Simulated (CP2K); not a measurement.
# PBE/DZVP-MOLOPT-SR-GTH (core potential) run of CH7NSn (SMILES C[NH][SnH3])

Aim: the vertical singlet–triplet gap of CH7NSn at PBE/DZVP-MOLOPT-SR-GTH (core potential), from 2 runs. 

The results are computed with CP2K 2026.2.

1 further run of the same task is left out (set aside as unsound or not needed).

## 1. The structure to begin with

CH7NSn has 10 atoms, charge 0, and is taken as a singlet. SMILES: `C[NH][SnH3]`. The shape is that of a PBE0-D4/def2-TZVP optimisation.

Bond lengths: C1–N2 1.451 Å, N2–Sn3 2.028 Å, C1–H4 1.095 Å, C1–H5 1.094 Å, C1–H6 1.101 Å, N2–H7 1.011 Å, Sn3–H8 1.705 Å, Sn3–H9 1.706 Å, Sn3–H10 1.718 Å. Some angles: C1–N2–Sn3 118.3°, C1–N2–H7 111.0°, Sn3–N2–H7 112.3°, N2–C1–H4 110.3°, N2–C1–H5 109.7°, N2–C1–H6 115.2°, N2–Sn3–H8 106.4°, N2–Sn3–H9 105.8°, N2–Sn3–H10 112.2°, H4–C1–H5 106.6°.

## 2. The energy at PBE/DZVP-MOLOPT-SR-GTH (core potential)

molecule.xyz reads:

```xyz
10

C     -0.898400     0.758000    -0.879200
N     -0.343000    -0.532900    -0.516500
Sn     0.897300    -0.629400     1.085100
H     -1.664200     0.637600    -1.652700
H     -1.396800     1.201100    -0.011700
H     -0.168200     1.494600    -1.247500
H      0.037300    -1.004000    -1.326200
H      1.451700    -2.239000     1.169900
H     -0.052600    -0.195500     2.433700
H      2.220200     0.458400     0.948000
```

calc.inp reads:

```
&GLOBAL
  PROJECT calc
  RUN_TYPE ENERGY
  PRINT_LEVEL MEDIUM
&END

&FORCE_EVAL
  METHOD QS
  &DFT
    BASIS_SET_FILE_NAME BASIS_MOLOPT
    POTENTIAL_FILE_NAME GTH_POTENTIALS
    CHARGE 0
    MULTIPLICITY 1
    # Quickstep
    &QS
      METHOD GPW
      EPS_DEFAULT 1.0E-10
    &END
    &MGRID
      CUTOFF 400
      REL_CUTOFF 50
      NGRIDS 4
    &END
    &POISSON
      PERIODIC NONE
      POISSON_SOLVER MULTIPOLE
    &END
    # self-consistent field
    &SCF
      SCF_GUESS ATOMIC
      EPS_SCF 1.0E-06
      MAX_SCF 100
      ADDED_MOS 3
      &DIAGONALIZATION
        ALGORITHM STANDARD
      &END
      &MIXING
        METHOD BROYDEN_MIXING
        ALPHA 0.3
        NBUFFER 8
      &END
    &END
    # functional
    &XC
      &XC_FUNCTIONAL PBE
      &END
    &END
    &PRINT
      &MOMENTS
        PERIODIC F
        REFERENCE COM
        MAX_MOMENT 1
      &END
      &MO ON
        ENERGIES T
        OCCUPATION_NUMBERS T
        NDIGITS 6
        &EACH
          QS_SCF 0
        &END
        ADD_LAST NUMERIC
      &END
      &HIRSHFELD OFF
      &END
    &END
  &END
  &SUBSYS
    &CELL
      ABC [angstrom] 10.9 10.7 11.1
      PERIODIC NONE
    &END
    &TOPOLOGY
      COORD_FILE_NAME molecule.xyz
      COORD_FILE_FORMAT XYZ
      &CENTER_COORDINATES
      &END
    &END
    &KIND C
      BASIS_SET DZVP-MOLOPT-SR-GTH-q4
      POTENTIAL GTH-PBE-q4
    &END
    &KIND N
      BASIS_SET DZVP-MOLOPT-SR-GTH-q5
      POTENTIAL GTH-PBE-q5
    &END
    &KIND Sn
      BASIS_SET DZVP-MOLOPT-SR-GTH-q4
      POTENTIAL GTH-PBE-q4
    &END
    &KIND H
      BASIS_SET DZVP-MOLOPT-SR-GTH-q1
      POTENTIAL GTH-PBE-q1
    &END
  &END
&END
```

On the command line:

```
$ OMP_NUM_THREADS=1 cp2k.psmp calc.inp > calc.out
```

Output:

```text
CP2K| version string:                                       CP2K version 2026.2
[...]
 GLOBAL| Method name                                                        CP2K
[...]
 GLOBAL| Run type                                                         ENERGY
[...]
 DFT| Spin restricted Kohn-Sham (RKS) calculation                            RKS
 DFT| Multiplicity                                                             1
[...]
 DFT| Charge                                                                   0
[...]
 FUNCTIONAL| PBE:
 QS| Method:                                                                 GPW
[...]
 QS| Density cutoff [a.u.]:                                                200.0
[...]
 QS| Relative density cutoff [a.u.]:                                        25.0
[...]
                             - Atoms:                                         10
[...]
                             - Spherical basis functions:                     74
[...]
 Number of electrons:                                                         20
[...]
     1 NoMix/Diag. 0.30E+00    1.6     0.91707548       -22.2241723020 -2.22E+01
[...]
    18 Broy./Diag. 0.30E+00    2.1     0.00000042       -23.1864763663  4.50E-06
  *** SCF run converged in    18 steps ***
[...]
  Overlap energy of the core charge distribution:               0.00000242655044
  Self energy of the core charge distribution:                -55.51930260815345
  Core Hamiltonian energy:                                     16.64473577877582
  Hartree energy:                                              23.48366741933091
  Exchange-correlation energy:                                 -7.79557938283473
  Total energy:                                               -23.18647636633101
[...]
                     Mulliken Population Analysis
 #  Atom  Element  Kind  Atomic population                           Net charge
       1     C        1          4.263293                             -0.263293
       2     N        2          5.381844                             -0.381844
       3     Sn       3          3.937976                              0.062024
       4     H        4          0.918137                              0.081863
       5     H        4          0.918825                              0.081175
       6     H        4          0.923556                              0.076444
       7     H        4          0.892130                              0.107870
       8     H        4          0.921642                              0.078358
       9     H        4          0.921522                              0.078478
      10     H        4          0.921074                              0.078926
 # Total charge                             20.000000                 -0.000000
[...]
  Dipole moment [Debye]
    X=  0.6533947E+00 Y=  0.3073643E+00 Z= -0.3903146E+00  Total=      0.8208185
 ENERGY| Total FORCE_EVAL ( QS ) energy [hartree]            -23.186476366331007
[...]
```

Run time: 38 s. Hardware: 1 thread of Arm Neoverse V2, shared host; peak memory 1.7 GiB.

## 3. The triplet, same level

molecule.xyz is that of step 2.

calc.inp reads:

```
&GLOBAL
    PROJECT_NAME calc
    RUN_TYPE ENERGY
    PRINT_LEVEL MEDIUM
&END

&FORCE_EVAL
    METHOD QUICKSTEP
    &DFT
        BASIS_SET_FILE_NAME BASIS_MOLOPT
        POTENTIAL_FILE_NAME GTH_POTENTIALS
        CHARGE 0
        MULTIPLICITY 3
        SPIN_POLARIZED T
        &QS
            METHOD GPW
            EPS_DEFAULT 1.0E-10
        &END
        &MGRID
            CUTOFF 400
            REL_CUTOFF 50
            NGRIDS 4
        &END
        &POISSON
            PERIODIC NONE
            POISSON_SOLVER MULTIPOLE
        &END
        &SCF
            SCF_GUESS ATOMIC
            EPS_SCF 1.0E-05
            MAX_SCF 40
            &OT ON
                MINIMIZER DIIS
                PRECONDITIONER FULL_ALL
            &END
            &OUTER_SCF
                EPS_SCF 1.0E-05
                MAX_SCF 2
            &END
        &END
        &XC
            &XC_FUNCTIONAL PBE
            &END
        &END
        &PRINT
            &MOMENTS
                PERIODIC F
                REFERENCE COM
                MAX_MOMENT 1
            &END
            &MO_CUBES
                NLUMO 2
                NHOMO -1
                WRITE_CUBE F
            &END
            &HIRSHFELD OFF
            &END
        &END
    &END
    &SUBSYS
        &CELL
            ABC [angstrom] 10.9 10.7 11.1
            PERIODIC NONE
        &END
        &TOPOLOGY
            COORD_FILE_NAME molecule.xyz
            COORD_FILE_FORMAT XYZ
            &CENTER_COORDINATES
            &END
        &END
        &KIND C
            BASIS_SET DZVP-MOLOPT-SR-GTH-q4
            POTENTIAL GTH-PBE-q4
        &END
        &KIND N
            BASIS_SET DZVP-MOLOPT-SR-GTH-q5
            POTENTIAL GTH-PBE-q5
        &END
        &KIND Sn
            BASIS_SET DZVP-MOLOPT-SR-GTH-q4
            POTENTIAL GTH-PBE-q4
        &END
        &KIND H
            BASIS_SET DZVP-MOLOPT-SR-GTH-q1
            POTENTIAL GTH-PBE-q1
        &END
    &END
&END
```

On the command line:

```
$ OMP_NUM_THREADS=1 cp2k.psmp calc.inp > calc.out
```

Output (excerpt; [...] marks lines left out):

```text
CP2K| version string:                                       CP2K version 2026.2
[...]
 GLOBAL| Method name                                                        CP2K
[...]
 GLOBAL| Run type                                                         ENERGY
[...]
 DFT| Spin unrestricted (spin-polarized) Kohn-Sham calculation               UKS
 DFT| Multiplicity                                                             3
[...]
 DFT| Charge                                                                   0
[...]
 FUNCTIONAL| PBE:
 QS| Method:                                                                 GPW
[...]
 QS| Density cutoff [a.u.]:                                                200.0
[...]
 QS| Relative density cutoff [a.u.]:                                        25.0
[...]
                             - Atoms:                                         10
[...]
                             - Spherical basis functions:                     74
[...]
 Number of electrons:                                                         11
[...]
     1 OT DIIS     0.15E+00    2.7     0.12132491       -20.9237653473 -2.09E+01
[...]
     5 OT DIIS     0.15E+00    3.0     0.00000504       -23.0162583485 -3.68E-08
  *** SCF run converged in     5 steps ***
[...]
  Overlap energy of the core charge distribution:               0.00000242655044
  Self energy of the core charge distribution:                -55.51930260815345
  Core Hamiltonian energy:                                     16.67023334227765
  Hartree energy:                                              23.55942653031028
  Exchange-correlation energy:                                 -7.72661803949578
  Total energy:                                               -23.01625834851087
[...]
                     Mulliken Population Analysis
 #  Atom  Element  Kind  Atomic population (alpha,beta) Net charge  Spin moment
       1     C        1         2.127690     2.083437    -0.211127     0.044253
       2     N        2         2.848936     2.083227     0.067837     0.765709
       3     Sn       3         2.741660     1.799104    -0.540764     0.942557
       4     H        4         0.470696     0.439537     0.089767     0.031159
[...]
  Dipole moment [Debye]
    X= -0.2163371E+01 Y=  0.1359934E+01 Z= -0.3144784E+01  Total=      4.0520689
[...]
 HOMO - LUMO gap [eV] :    1.597401
 ENERGY| Total FORCE_EVAL ( QS ) energy [hartree]            -23.016258348510867
[...]
```

It took 2.3 min on 1 thread of Arm Neoverse V2, shared host; peak memory 1.2 GiB.

## 4. Results

At PBE/DZVP-MOLOPT-SR-GTH (core potential):

| quantity | value |
| --- | --- |
| singlet: total energy | -23.18648 Eh |
| singlet: dipole moment | 0.82 D |
| singlet: HOMO energy | -4.99 eV |
| singlet: LUMO energy | -0.48 eV |
| singlet: HOMO–LUMO gap | 4.52 eV |
| triplet: total energy | -23.01626 Eh |
| triplet: dipole moment | 4.05 D |
| triplet: HOMO energy (highest over α and β) | -1.16 eV |
| triplet: ⟨S²⟩ | 2.005 |
| vertical energy of the triplet above the singlet | 4.632 eV |

In words: At this shape the triplet lies 4.63 eV (447 kJ/mol) above the singlet.
